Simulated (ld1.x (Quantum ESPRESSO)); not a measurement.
# A PAW potential for lutetium, from input to tests

Do these settings give a usable potential? It is generated, then checked for transferability, scattering, ghosts and hardness.

Method: ld1.x (Quantum ESPRESSO) 7.5, PBE, scalar-relativistic.

**1. Starting point**

Typed settings, in words:

```
element                 : lutetium (Lu, Z = 71)
type                    : PAW
frozen core             : [Kr] 4d10 5s2
valence charge          : 23
reference configuration : 4f14 5p6 5d1 6s1.75 6p0.25
partial waves           : 6s (bound): rcut 2.75, rcutus 3.10 bohr; 6s channel at 3.45 Ry: rcut 2.75, rcutus 3.10 bohr; 5p (bound): rcut 1.95, rcutus 2.20 bohr; 6p (bound): rcut 1.95, rcutus 2.20 bohr; 5d (bound): rcut 2.65, rcutus 3.45 bohr; 5d channel at 0.25 Ry: rcut 2.65, rcutus 3.45 bohr; 4f (bound): rcut 0.85, rcutus 1.10 bohr; 4f channel at 2.4 Ry: rcut 0.85, rcutus 1.10 bohr
local potential         : all-electron potential smoothed inside 2.75 bohr (lloc = -1)
core correction         : Bessel-smoothed model core inside 1.10 bohr
augmentation charge     : PSQ, inside the norm-conserving radii
```

**2. Generating the potential**

Input file Lu.in:

```
 &input
   title='Lu', zed=71., rel=1, dft='PBE', iswitch=3,
   config='[Xe] 4f14 5d1 6s1.75 6p0.25',
   nld=4, rlderiv=3.75, eminld=-4.0, emaxld=5.0, deld=0.02
 /
 &inputp
   pseudotype=3, lpaw=.true., tm=.true., lloc=-1, rcloc=2.75,
   nlcc=.true., new_core_ps=.true., rcore=1.10,
   which_augfun='PSQ', rmatch_augfun_nc=.true.,
   file_pseudopw='Lu.UPF', file_wfcaegen='ae.wfc', file_wfcncgen='nc.wfc', file_beta='beta', file_chi='chi', file_wfcusgen='us.wfc'
 /
8
6S  1  0   1.75   0.00  2.75  3.10  0.0
6S  1  0   0.00   3.45  2.75  3.10  0.0
5P  2  1   6.00   0.00  1.95  2.20  0.0
6P  3  1   0.25   0.00  1.95  2.20  0.0
5D  3  2   1.00   0.00  2.65  3.45  0.0
5D  3  2   0.00   0.25  2.65  3.45  0.0
4F  4  3  14.00   0.00  0.85  1.10  0.0
4F  4  3   0.00   2.40  0.85  1.10  0.0
 &test
   configts(1)='4f14 5p6 5d1 6s1.75 6p0.25'
 /
```

Command:

```bash
$ ld1.x < Lu.in > Lu.out
```

What the program wrote to Lu.out (without the banner and most projector matrices):

```text
     Program LD1 v.7.5
     --------------------------- All-electron run ----------------------------

     Lu
     scalar relativistic calculation

     atomic number is 71.00
     dft =PBE   lsd =0 sic =0 latt =0  beta=0.20 tr2=1.0E-14
     Exchange-correlation= PBE
                           (   1   4   3   4   0   0   0)
     mesh =1271 r(mesh) = 100.71756 a.u. xmin = -7.00 dx = 0.01250
     1 Ry =  13.60569312 eV, c = 137.03599908

     n l     nl                  e(Ry)          e(Ha)          e(eV)
     1 0     1S 1( 2.00)     -4648.5638     -2324.2819    -63246.9325
     2 0     2S 1( 2.00)      -791.3119      -395.6560    -10766.3470
     2 1     2P 1( 6.00)      -696.0822      -348.0411     -9470.6812
     3 0     3S 1( 2.00)      -179.3509       -89.6755     -2440.1936
     3 1     3P 1( 6.00)      -150.7789       -75.3895     -2051.4515
     4 0     4S 1( 2.00)       -35.7262       -17.8631      -486.0797
     4 1     4P 1( 6.00)       -26.3530       -13.1765      -358.5512
     3 2     3D 1(10.00)      -116.5030       -58.2515     -1585.1036
     5 0     5S 1( 2.00)        -4.5154        -2.2577       -61.4356
     5 1     5P 1( 6.00)        -2.3546        -1.1773       -32.0364
     4 2     4D 1(10.00)       -14.1329        -7.0665      -192.2881
     4 3     4F 1(14.00)        -0.7348        -0.3674        -9.9971
     5 2     5D 1( 1.00)        -0.1495        -0.0747        -2.0338
     6 0     6S 1( 1.75)        -0.3590        -0.1795        -4.8845
     6 1     6P 1( 0.25)        -0.1115        -0.0558        -1.5171

     final scf error:  2.2E-15 reached in  33 iterations

     Etot =  -29126.636299 Ry,  -14563.318149 Ha, -396288.075184 eV

     Ekin =   31830.910047 Ry,   15915.455023 Ha,  433081.593922 eV
     Encl =  -71779.035192 Ry,  -35889.517596 Ha, -976603.525483 eV
     Eh   =   11421.753892 Ry,    5710.876946 Ha,  155400.878382 eV
     Exc  =    -600.265046 Ry,    -300.132523 Ha,   -8167.022005 eV

     normalization and overlap integrals

     s(1S/1S) =  1.000000  <r> =   0.0193  <r2> =    0.0005  r(max) =   0.0121
     s(2S/2S) =  1.000000  <r> =   0.0818  <r2> =    0.0079  r(max) =   0.0689
     s(2P/2P) =  1.000000  <r> =   0.0729  <r2> =    0.0065  r(max) =   0.0564
     s(3S/3S) =  1.000000  <r> =   0.2126  <r2> =    0.0517  r(max) =   0.1969
     s(3P/3P) =  1.000000  <r> =   0.2123  <r2> =    0.0523  r(max) =   0.1920
     s(4S/4S) =  1.000000  <r> =   0.4779  <r2> =    0.2579  r(max) =   0.4437
     s(4P/4P) =  1.000000  <r> =   0.5078  <r2> =    0.2935  r(max) =   0.4664
     s(3D/3D) =  1.000000  <r> =   0.1925  <r2> =    0.0434  r(max) =   0.1572
     s(5S/5S) =  1.000000  <r> =   1.1711  <r2> =    1.5452  r(max) =   1.0380
     s(5P/5P) =  1.000000  <r> =   1.3941  <r2> =    2.2161  r(max) =   1.1910
     s(4D/4D) =  1.000000  <r> =   0.5475  <r2> =    0.3481  r(max) =   0.4782
     s(4F/4F) =  1.000000  <r> =   0.7245  <r2> =    0.7005  r(max) =   0.4664
     s(5D/5D) =  1.000000  <r> =   2.8731  <r2> =   10.5734  r(max) =   1.8447
     s(6S/6S) =  1.000000  <r> =   3.6231  <r2> =   14.9796  r(max) =   3.0414
     s(6P/6P) =  1.000000  <r> =   5.3366  <r2> =   33.1645  r(max) =   4.2623

     ------------------------ End of All-electron run ------------------------

     --------------------- Generating PAW atomic setup --------------------

      Generating local potential from pseudized AE potential:
      Matching radius rcloc =   2.7500

      Local pseudo, rcloc= 2.752 Estimated cut-off energy=     3.21 Ry

      Computing core charge for nlcc:

       r > 1.10 : true rho core
      Core charge pseudized with two Bessel functions
      Integrated core pseudo-charge :   8.38
      Wfc-us  6S rcutus= 3.118  Estimated cut-off energy=     4.60 Ry
      Wfc-us  6S rcutus= 3.118  Estimated cut-off energy=    11.75 Ry
      Wfc-us  5P rcutus= 2.197  Estimated cut-off energy=    17.63 Ry
      Wfc-us  6P rcutus= 2.197  Estimated cut-off energy=    32.52 Ry
      Wfc-us  5D rcutus= 3.446  Estimated cut-off energy=     9.70 Ry
      Wfc-us  5D rcutus= 3.446  Estimated cut-off energy=    15.20 Ry
      Wfc-us  4F rcutus= 1.091  Estimated cut-off energy=   133.43 Ry
      Wfc-us  4F rcutus= 1.091  Estimated cut-off energy=   215.95 Ry

     Required augmentation: PSQ   radius:    3.450000

     Q pseudized with Bessel functions
     Expected ecutrho=     774.6510 due to l1=  3   l2=  3

     Estimated PAW energy =-1001.494011 Ryd

     The PAW screened D coefficients
     0.57881     0.24450     0.00000     0.00000     0.00000     0.00000
     0.00000     0.00000
     0.24450     0.37445     0.00000     0.00000     0.00000     0.00000
     0.00000     0.00000
     0.00000     0.00000    -1.93706    -0.33794     0.00000     0.00000
     0.00000     0.00000
     0.00000     0.00000    -0.33794    -0.27513     0.00000     0.00000
     0.00000     0.00000
     0.00000     0.00000     0.00000     0.00000    -0.22323    -0.12646
     0.00000     0.00000
     0.00000     0.00000     0.00000     0.00000    -0.12646    -0.10304
     0.00000     0.00000
     0.00000     0.00000     0.00000     0.00000     0.00000     0.00000
    -8.70941    -5.71573
     0.00000     0.00000     0.00000     0.00000     0.00000     0.00000
    -5.71573    -8.34029

     The PAW descreened D coefficients (US)
     0.22858    -1.24501     0.00000     0.00000     0.00000     0.00000
     0.00000     0.00000
    -1.24501     0.53573     0.00000     0.00000     0.00000     0.00000
     0.00000     0.00000
     0.00000     0.00000    -0.62803    -0.78212     0.00000     0.00000
     0.00000     0.00000
     0.00000     0.00000    -0.78212    -0.94097     0.00000     0.00000
     0.00000     0.00000
     0.00000     0.00000     0.00000     0.00000     0.50390     0.32286
     0.00000     0.00000
     0.00000     0.00000     0.00000     0.00000     0.32286     0.71361
     0.00000     0.00000
     0.00000     0.00000     0.00000     0.00000     0.00000     0.00000
    -5.00281    -3.21005
     0.00000     0.00000     0.00000     0.00000     0.00000     0.00000
    -3.21005    -6.88423

     ------------------- End of pseudopotential generation -------------------

     [... the all-electron block is printed once more ...]


     Computing logarithmic derivative in   3.73815
     Computing logarithmic derivative in   3.73815
     Computing the partial wave expansion
     R is outside the sphere for l=    0 j= 0.00
     R is outside the sphere for l=    0 j= 0.00
     R is outside the sphere for l=    1 j= 0.00
     R is outside the sphere for l=    1 j= 0.00
     R is outside the sphere for l=    2 j= 0.00
     R is outside the sphere for l=    2 j= 0.00
     R is outside the sphere for l=    3 j= 0.00
     R is outside the sphere for l=    3 j= 0.00

     ---------------------- Testing the pseudopotential ----------------------

     Lu
     scalar relativistic calculation

     atomic number is 71.00   valence charge is 23.00
     dft = SLA  PW   PBX  PBC   lsd =0 sic =0 latt =0  beta=0.20 tr2=1.0E-14
     mesh =1271 r(mesh) = 100.71756 xmin = -7.00 dx = 0.01250

     n l     nl             e AE (Ry)        e PS (Ry)    De AE-PS (Ry)
     4 3     4F   1(14.00)       -0.73477       -0.73478        0.00001
     2 1     5P   1( 6.00)       -2.35463       -2.35463        0.00000
     3 2     5D   1( 1.00)       -0.14948       -0.14948        0.00000
     1 0     6S   1( 1.75)       -0.35900       -0.35900        0.00000
     3 1     6P   1( 0.25)       -0.11150       -0.11150        0.00000

     eps = 2.2E-15  iter =  6

     Etot =  -29126.636299 Ry,  -14563.318149 Ha, -396288.075184 eV
     Etotps = -1001.494012 Ry,    -500.747006 Ha,  -13626.020185 eV

     Ekin =     929.489635 Ry,     464.744818 Ha,   12646.350738 eV
     Encl =   -1784.894522 Ry,    -892.447261 Ha,  -24284.727126 eV
     Ehrt =     454.175902 Ry,     227.087951 Ha,    6179.377945 eV
     Ecxc =    -600.265026 Ry,    -300.132513 Ha,   -8167.021743 eV
     (Ecc =     -15.758746 Ry,      -7.879373 Ha,    -214.408658 eV)

     ---------------------- End of pseudopotential test ----------------------
```

It took 2.6 s on 1 thread of Neoverse-V2, shared host. This counts the later configuration tests of the new file too.

All-electron and pseudo partial waves u(r) = r·R(r), from the program's wave files:

```csv
r (bohr),4f AE,4f PS,5d AE,5d PS
0.173,0.4497,0.0121,0.1046,0.0008
0.345,1.0835,0.1469,-0.2062,0.0063
0.518,1.1809,0.4711,-0.1881,0.0206
0.690,1.0325,0.7702,0.0071,0.0462
0.862,0.8425,0.8127,0.2094,0.0843
1.035,0.6720,0.6722,0.3680,0.1344
1.208,0.5333,0.5333,0.4773,0.1939
1.380,0.4241,0.4241,0.5452,0.2584
1.553,0.3380,0.3380,0.5832,0.3242
1.725,0.2710,0.2710,0.5994,0.3855
1.898,0.2181,0.2181,0.6011,0.4386
2.070,0.1767,0.1767,0.5931,0.4797
2.242,0.1439,0.1439,0.5789,0.5073
2.415,0.1177,0.1177,0.5609,0.5210
2.588,0.0967,0.0967,0.5407,0.5220
2.760,0.0799,0.0799,0.5195,0.5127
2.932,0.0664,0.0664,0.4979,0.4964
3.105,0.0553,0.0553,0.4759,0.4759
3.278,0.0462,0.0462,0.4540,0.4540
3.450,0.0387,0.0387,0.4324,0.4324
3.623,0.0325,0.0325,0.4109,0.4109
3.795,0.0274,0.0274,0.3900,0.3900
3.968,0.0231,0.0231,0.3694,0.3694
4.140,0.0195,0.0195,0.3495,0.3495
4.312,0.0165,0.0165,0.3302,0.3302
4.485,0.0139,0.0139,0.3115,0.3115
```

[end of part 1 of 2]
